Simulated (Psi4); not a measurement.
**B2PLYP/def2-SVP (core potential, density fitting for correlation) run of HfHCl3O (SMILES Cl[Hf](Cl)(Cl)O)**

What is the vertical ionisation energy of HfHCl3O at B2PLYP/def2-SVP (core potential, density fitting for correlation)? 

Program for the calculation: Psi4 1.11.

1 further run of the same task is left out (set aside as unsound or not needed).

### Step 1. The molecule

The species is HfHCl3O (6 atoms), meant as a singlet with charge 0. As SMILES, `Cl[Hf](Cl)(Cl)O`. Geometry: relaxed at PBE0-D4/def2-TZVP.

Bond lengths: Cl1–Hf2 2.337 Å, Hf2–Cl3 2.337 Å, Hf2–Cl4 2.337 Å, Hf2–O5 1.881 Å, O5–H6 0.953 Å. Angles: Cl1–Hf2–Cl3 109.7°, Cl1–Hf2–Cl4 109.7°, Cl1–Hf2–O5 109.2°, Cl3–Hf2–Cl4 109.7°, Cl3–Hf2–O5 109.2°, Cl4–Hf2–O5 109.2°, Hf2–O5–H6 179.9°.

### Step 2. A single-point energy at B2PLYP/def2-SVP (core potential, density fitting for correlation)

Contents of cl3hhfo.json:

```json
{
 "schema_name": "qcschema_input",
 "schema_version": 1,
 "molecule": {
  "schema_name": "qcschema_molecule",
  "schema_version": 2,
  "symbols": ["Cl", "Hf", "Cl", "Cl", "O", "H"],
  "geometry": [1.65683628, -0.19095682, -4.41545847, -0.04318024, -0.6623679, -0.36719268, -4.27527859, -1.8884978, -0.66089392, 2.24119629, -3.71348191, 1.86277863, 0.15885038, 2.44150726, 1.3551415, 0.26157589, 4.01381608, 2.22560605],
  "molecular_charge": 0,
  "molecular_multiplicity": 1,
  "fix_symmetry": "c1"
 },
 "driver": "energy",
 "model": {
  "method": "b2plyp",
  "basis": "def2-SVP"
 },
 "keywords": {
  "reference": "rks",
  "puream": true,
  "e_convergence": 1e-09,
  "d_convergence": 1e-08,
  "scf_type": "pk",
  "dft_radial_points": 99,
  "dft_spherical_points": 590,
  "num_frozen_docc": 16
 }
}
```

Started as:

```
$ psi4 --qcschema cl3hhfo.json -n 1 --memory 2200MB
```

stdout:

```text
[...]
    !!!  WARNING: ECP capability is in beta. Please check occupations closely.  !!!
[...]
  Running in c1 symmetry.
[...]
  Nuclear repulsion =  361.304237010780241
[...]
  Multiplicity = 1
[...]
  Nalpha       = 36
  Nbeta        = 36
[...]
    Number of basis functions: 105
[...]
   @RKS iter   1: -1503.16175144795488   -5.54541e-01   6.51875e-03 DIIS/ADIIS
[...]
   @RKS iter  12: -1503.36683749976623   -4.09273e-12   2.92210e-09 DIIS
[...]
    Orbital Energies [Eh]
    ---------------------
    Doubly Occupied:
       1A   -102.879979     2A   -102.879951     3A   -102.879951
       4A    -19.766533     5A     -9.914298     6A     -9.914289
       7A     -9.914288     8A     -7.557386     9A     -7.557374
      10A     -7.557373    11A     -7.555414    12A     -7.555413
      13A     -7.555394    14A     -7.555257    15A     -7.555254
      16A     -7.555253    17A     -2.730045    18A     -1.517137
      19A     -1.504030    20A     -1.504030    21A     -1.122524
      22A     -0.928136    23A     -0.917359    24A     -0.917359
      25A     -0.627858    26A     -0.465064    27A     -0.465063
      28A     -0.456428    29A     -0.434452    30A     -0.434450
      31A     -0.410913    32A     -0.410913    33A     -0.406146
      34A     -0.389586    35A     -0.389585    36A     -0.382638
[...]
  @RKS Final Energy: -1503.36683749976623
   => Energetics <=
    Nuclear Repulsion Energy =            361.3042370107802412
    One-Electron Energy =               -2810.2668070705140053
    Two-Electron Energy =                 993.1997517580813337
    DFT Exchange-Correlation Energy =     -47.6040191981137610
    Empirical Dispersion Energy =           0.0000000000000000
    VV10 Nonlocal Energy =                  0.0000000000000000
    Total Energy =                      -1503.3668374997664614
[...]
 Multipole Moments:
 ------------------------------------------------------------------------------------
     Multipole            Electronic (a.u.)      Nuclear  (a.u.)        Total (a.u.)
 ------------------------------------------------------------------------------------
 L = 1.  Multiply by 2.5417464519 to convert [e a0] to [Debye]
 Dipole X            :          1.1353392           -1.0679408            0.0673984
 Dipole Y            :         17.4471260          -16.4137510            1.0333750
 Dipole Z            :          9.6834761           -9.1107516            0.5727245
 Magnitude           :                                                    1.1833933
[...]
```

The result, in JSON:

```text
{
 "driver": "energy",
 "model": {
  "method": "b2plyp",
  "basis": "def2-SVP"
 },
 "success": true,
 "return_result": -1503.6328234324517,
 "properties": {
  "calcinfo_nbasis": 105,
  "calcinfo_nmo": 105,
  "calcinfo_nalpha": 36,
  "calcinfo_nbeta": 36,
  "calcinfo_natom": 6,
  "nuclear_repulsion_energy": 361.30423701078024,
  "return_energy": -1503.6328234324517,
  "scf_one_electron_energy": -2810.266807070514,
  "scf_two_electron_energy": 993.1997517580813,
  "scf_xc_energy": -47.60401919811376,
  "scf_dipole_moment": [0.06739842813419061, 1.0333750295464341, 0.5727244531819089],
  "scf_total_energy": -1503.3668374997662,
  "scf_iterations": 12
 }
}
```

Run time: 9.6 s. Hardware: 1 thread of Intel Xeon 6975P-C (Granite Rapids), shared host; peak memory 0.79 GiB.

### Step 3. The doublet cation, same level

Contents of calc.inp:

```
memory 2.2 GB

molecule {
  1 2
  Cl     0.876760    -0.101050    -2.336560
  Hf    -0.022850    -0.350510    -0.194310
  Cl    -2.262380    -0.999350    -0.349730
  Cl     1.185990    -1.965090     0.985740
  O      0.084060     1.291990     0.717110
  H      0.138420     2.124020     1.177740
  symmetry c1
}

set basis def2-SVP
set reference uks
set puream true
set e_convergence 1e-09
set d_convergence 1e-08
set scf_type pk
set dft_radial_points 99
set dft_spherical_points 590
set num_frozen_docc 16
set maxiter 100

result, w = energy('b2plyp', return_wfn=True)
```

Started as:

```
$ psi4 calc.inp calc.out -n 1
```

calc.out:

```text
[...]
    !!!  WARNING: ECP capability is in beta. Please check occupations closely.  !!!
[...]
  Running in c1 symmetry.
[...]
  Nuclear repulsion =  361.304236897644159
[...]
  Multiplicity = 2
[...]
  Nalpha       = 36
  Nbeta        = 35
[...]
    Number of basis functions: 105
[...]
   @UKS iter   1: -1502.75008063136147   -1.38899e-01   6.22595e-03 DIIS/ADIIS
[...]
   @UKS iter  35: -1502.94647203446425   -4.77485e-11   8.23406e-09 DIIS
[...]
   @S^2 Observed:                7.778014782E-01
[...]
    Orbital Energies [Eh]
    ---------------------
    Alpha Occupied:
       1A   -103.121402     2A   -103.121354     3A   -103.121338
       4A    -19.939016     5A    -10.154245     6A    -10.154200
       7A    -10.154189     8A     -7.802633     9A     -7.802585
      10A     -7.802569    11A     -7.795142    12A     -7.795098
      13A     -7.795088    14A     -7.792721    15A     -7.792678
      16A     -7.792668    17A     -2.925992    18A     -1.711014
      19A     -1.701456    20A     -1.701453    21A     -1.290024
      22A     -1.163383    23A     -1.153201    24A     -1.153167
      25A     -0.797473    26A     -0.672809    27A     -0.660313
      28A     -0.660305    29A     -0.653489    30A     -0.653470
      31A     -0.628282    32A     -0.627957    33A     -0.627949
      34A     -0.622312    35A     -0.601169    36A     -0.601150
[...]
  @UKS Final Energy: -1502.94647203446425
   => Energetics <=
    Nuclear Repulsion Energy =            361.3042368976441594
    One-Electron Energy =               -2794.5867035746068723
    Two-Electron Energy =                 977.7607466589017804
    DFT Exchange-Correlation Energy =     -47.4247520164030334
    Empirical Dispersion Energy =           0.0000000000000000
    VV10 Nonlocal Energy =                  0.0000000000000000
    Total Energy =                      -1502.9464720344642501
[...]
 Multipole Moments:
 ------------------------------------------------------------------------------------
     Multipole            Electronic (a.u.)      Nuclear  (a.u.)        Total (a.u.)
 ------------------------------------------------------------------------------------
 L = 1.  Multiply by 2.5417464519 to convert [e a0] to [Debye]
 Dipole X            :          1.0958036           -1.0679408            0.0278628
 Dipole Y            :         16.8356767          -16.4137509            0.4219258
 Dipole Z            :          9.3446980           -9.1107516            0.2339464
 Magnitude           :                                                    0.4832480
[...]
```

Wall time 32 s (1 thread of Intel Xeon 6975P-C (Granite Rapids), shared host); peak memory 0.8 GiB.

### Step 4. Summary of results

Level: B2PLYP/def2-SVP (core potential, density fitting for correlation), 16 core orbitals frozen.

```
                                                                quantity           value
                                           singlet HfHCl3O: total energy  -1503.63282 Eh
                      singlet HfHCl3O: HOMO energy (SCF part's orbitals)       -10.41 eV
                      singlet HfHCl3O: LUMO energy (SCF part's orbitals)         0.03 eV
                    singlet HfHCl3O: HOMO–LUMO gap (SCF part's orbitals)        10.44 eV
                                            doublet cation: total energy  -1503.21982 Eh
doublet cation: HOMO energy (SCF part's orbitals) (highest over α and β)       -15.38 eV
 doublet cation: LUMO energy (SCF part's orbitals) (lowest over α and β)       -12.46 eV
                                                    doublet cation: ⟨S²⟩           0.778
                      vertical ionisation energy (to the doublet cation)       11.238 eV
```

What this shows: Removing an electron at fixed nuclei costs 11.24 eV (1084 kJ/mol). −ε(HOMO) before ionisation, 10.41 eV, is 0.83 eV below this ionisation energy.
